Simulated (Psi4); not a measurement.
**MP3/aug-cc-pVDZ run of CuNH2 (SMILES [NH2][Cu])**

What is the vertical singlet–triplet gap of CuNH2 at MP3/aug-cc-pVDZ? 

The results are computed with Psi4 1.11.

2 further runs of the same task are left out: 1 that didn't finish, 1 set aside as unsound or not needed.

### Step 1. The structure to begin with

The species is CuNH2 (4 atoms), meant as a singlet with charge 0. As SMILES, `[NH2][Cu]`. The shape is that of a PBE0-D4/def2-TZVP optimisation.

Bond lengths: N1–Cu2 1.830 Å, N1–H3 1.019 Å, N1–H4 1.019 Å. Angles: Cu2–N1–H3 107.0°, Cu2–N1–H4 107.0°, H3–N1–H4 104.5°.

### Step 2. The energy at MP3/aug-cc-pVDZ

Contents of run.py:

```python
import numpy as np
from ase.calculators.psi4 import Psi4
from ase import Atoms

atoms = Atoms(['N', 'Cu', 'H', 'H'], positions=[
    [-0.277300, 0.250900, 0.117500],
    [1.383600, -0.301600, 0.652600],
    [-0.862400, -0.581500, 0.055500],
    [-0.188400, 0.571900, -0.845900],
])
calc = Psi4(atoms=atoms, method='mp3', basis='aug-cc-pVDZ', memory='1600MB', num_threads=1, charge=0, multiplicity=1, label='cuh2n')
calc.psi4.set_options({'puream': True, 'e_convergence': 1e-09, 'd_convergence': 1e-08, 'scf_type': 'pk', 'num_frozen_docc': 6, 'mp_type': 'conv'})
atoms.calc = calc

print(f'energy: {atoms.get_potential_energy():.6f} eV')
```

Started as:

```bash
python run.py
```

cuh2n.dat:

```text
[...]
  Running in c1 symmetry.
[...]
  Nuclear repulsion =   79.397725323578655
[...]
  Multiplicity = 1
[...]
  Nalpha       = 19
  Nbeta        = 19
[...]
    Number of basis functions: 100
[...]
   @RHF iter   1: -1692.20851394909801   -1.31013e+00   3.61614e-02 ADIIS/DIIS
[...]
   @RHF iter  17: -1694.56265576842770   -9.09495e-12   5.07182e-09 DIIS
[...]
    Orbital Energies [Eh]
    ---------------------
    Doubly Occupied:
       1A   -328.807952     2A    -40.837549     3A    -35.637289
       4A    -35.636860     5A    -35.634104     6A    -15.484415
       7A     -5.025909     8A     -3.339888     9A     -3.336493
      10A     -3.335733    11A     -1.037349    12A     -0.573290
      13A     -0.525731    14A     -0.505432    15A     -0.502859
      16A     -0.502795    17A     -0.488825    18A     -0.394053
      19A     -0.320312
[...]
  @RHF Final Energy: -1694.56265576842770
   => Energetics <=
    Nuclear Repulsion Energy =             79.3977253235786549
    One-Electron Energy =               -2524.0670916510034658
    Two-Electron Energy =                 750.1067105589974062
    Total Energy =                      -1694.5626557684277032
[...]
 Multipole Moments:
 ------------------------------------------------------------------------------------
     Multipole            Electronic (a.u.)      Nuclear  (a.u.)        Total (a.u.)
 ------------------------------------------------------------------------------------
 L = 1.  Multiply by 2.5417464519 to convert [e a0] to [Debye]
 Dipole X            :          6.1851780           -4.5308784            1.6542996
 Dipole Y            :         -1.6417625            0.8489829           -0.7927796
 Dipole Z            :          2.5246703           -2.3019292            0.2227412
 Magnitude           :                                                    1.8479232
[...]
	SCS-MP2 Total Energy (a.u.)        : -1695.40208202462668
	SOS-MP2 Total Energy (a.u.)        : -1695.35914853252893
[...]
	SOS-PI-MP2 Total Energy (a.u.)     : -1695.42041720669067
[...]
	MP2 Total Energy (a.u.)            : -1695.48794900882172
[...]
	SCS-MP3 Total Energy (a.u.)        : -1695.35398844979136
[...]
	MP3 Total Energy (a.u.)            : -1695.29557470948066
[...]
```

The script printed:

```text
energy: -46131.342309 eV
```

It took 97 s on 1 thread of Intel Xeon Platinum 8488C (Sapphire Rapids), shared host; peak memory 1.4 GiB.

### Step 3. The triplet, same level

Contents of input.dat:

```
memory 1.6 GB

molecule molecule1 {
  0 3
  N     -0.277300     0.250900     0.117500
  Cu     1.383600    -0.301600     0.652600
  H     -0.862400    -0.581500     0.055500
  H     -0.188400     0.571900    -0.845900
  symmetry c1
}

set {
  basis           aug-cc-pVDZ
  reference       uhf
  puream          true
  e_convergence   1e-09
  d_convergence   1e-08
  scf_type        pk
  num_frozen_docc 6
  maxiter         200
  mp_type         conv
}

e, wfn = energy("mp3", return_wfn=True)
```

Started as:

```bash
psi4 -n 1 input.dat output.dat
```

output.dat:

```text
[...]
  Running in c1 symmetry.
[...]
  Nuclear repulsion =   79.397725323578655
[...]
  Multiplicity = 3
[...]
  Nalpha       = 20
  Nbeta        = 18
[...]
    Number of basis functions: 100
[...]
   @UHF iter   1: -1691.86192290667509   -9.63541e-01   3.70913e-02 DIIS/ADIIS
[...]
   @UHF iter  23: -1694.50831353964350   -2.41016e-11   9.22450e-09 DIIS
[...]
   @S^2 Observed:                2.019641568E+00
[...]
    Orbital Energies [Eh]
    ---------------------
    Alpha Occupied:
       1A   -328.808083     2A    -40.838980     3A    -35.640657
       4A    -35.635628     5A    -35.635180     6A    -15.665242
       7A     -5.031101     8A     -3.351643     9A     -3.338411
      10A     -3.336430    11A     -1.242293    12A     -0.722700
      13A     -0.640963    14A     -0.611362    15A     -0.504455
      16A     -0.503514    17A     -0.498309    18A     -0.494937
      19A     -0.458142    20A     -0.195960
    Alpha Virtual:
      21A      0.016117    22A      0.026761    23A      0.029614
      24A      0.051636    25A      0.066435    26A      0.067183
[...]
  @UHF Final Energy: -1694.50831353964350
   => Energetics <=
    Nuclear Repulsion Energy =             79.3977253235786549
    One-Electron Energy =               -2522.6522531846981110
    Two-Electron Energy =                 748.7462143214762591
    Total Energy =                      -1694.5083135396434955
  UHF NO Occupations:
  HONO-2 :   18  A 1.9947462
  HONO-1 :   19  A 1.0000000
[...]
 Multipole Moments:
 ------------------------------------------------------------------------------------
     Multipole            Electronic (a.u.)      Nuclear  (a.u.)        Total (a.u.)
 ------------------------------------------------------------------------------------
 L = 1.  Multiply by 2.5417464519 to convert [e a0] to [Debye]
 Dipole X            :          2.9217111           -4.5308784           -1.6091673
 Dipole Y            :         -0.4824195            0.8489829            0.3665634
 Dipole Z            :          1.5675766           -2.3019292           -0.7343526
 Magnitude           :                                                    1.8063947
[...]
	SCS-MP2 Total Energy (a.u.)        : -1695.30409156463224
	SOS-MP2 Total Energy (a.u.)        : -1695.26137726548177
[...]
	SOS-PI-MP2 Total Energy (a.u.)     : -1695.31930524439235
[...]
	MP2 Total Energy (a.u.)            : -1695.38952016293320
[...]
	SCS-MP3 Total Energy (a.u.)        : -1695.25804175038252
[...]
	MP3 Total Energy (a.u.)            : -1695.20532090593451
[...]
```

Run time: 1.8 min. Hardware: 1 thread of Intel Xeon Platinum 8488C (Sapphire Rapids), shared host; peak memory 1.4 GiB.

### Step 4. What came out

At MP3/aug-cc-pVDZ, 6 core orbitals frozen:

| quantity | value |
| --- | --- |
| singlet: total energy | -1695.29557 Eh |
| singlet: HOMO energy (Hartree–Fock orbitals) | -8.72 eV |
| singlet: LUMO energy (Hartree–Fock orbitals) | -0.08 eV |
| singlet: HOMO–LUMO gap (Hartree–Fock orbitals) | 8.63 eV |
| singlet: correlation energy (6 core orbitals frozen) | -732.9 mEh |
| triplet: total energy | -1695.20532 Eh |
| triplet: HOMO energy (Hartree–Fock orbitals) (highest over α and β) | -5.33 eV |
| triplet: LUMO energy (Hartree–Fock orbitals) (lowest over α and β) | 0.03 eV |
| triplet: correlation energy (6 core orbitals frozen) | -697.0 mEh |
| triplet: ⟨S²⟩ of the reference determinant | 2.020 |
| vertical energy of the triplet above the singlet | 2.456 eV |

**Reading.** At this shape the triplet lies 2.46 eV (57 kcal/mol) above the singlet.
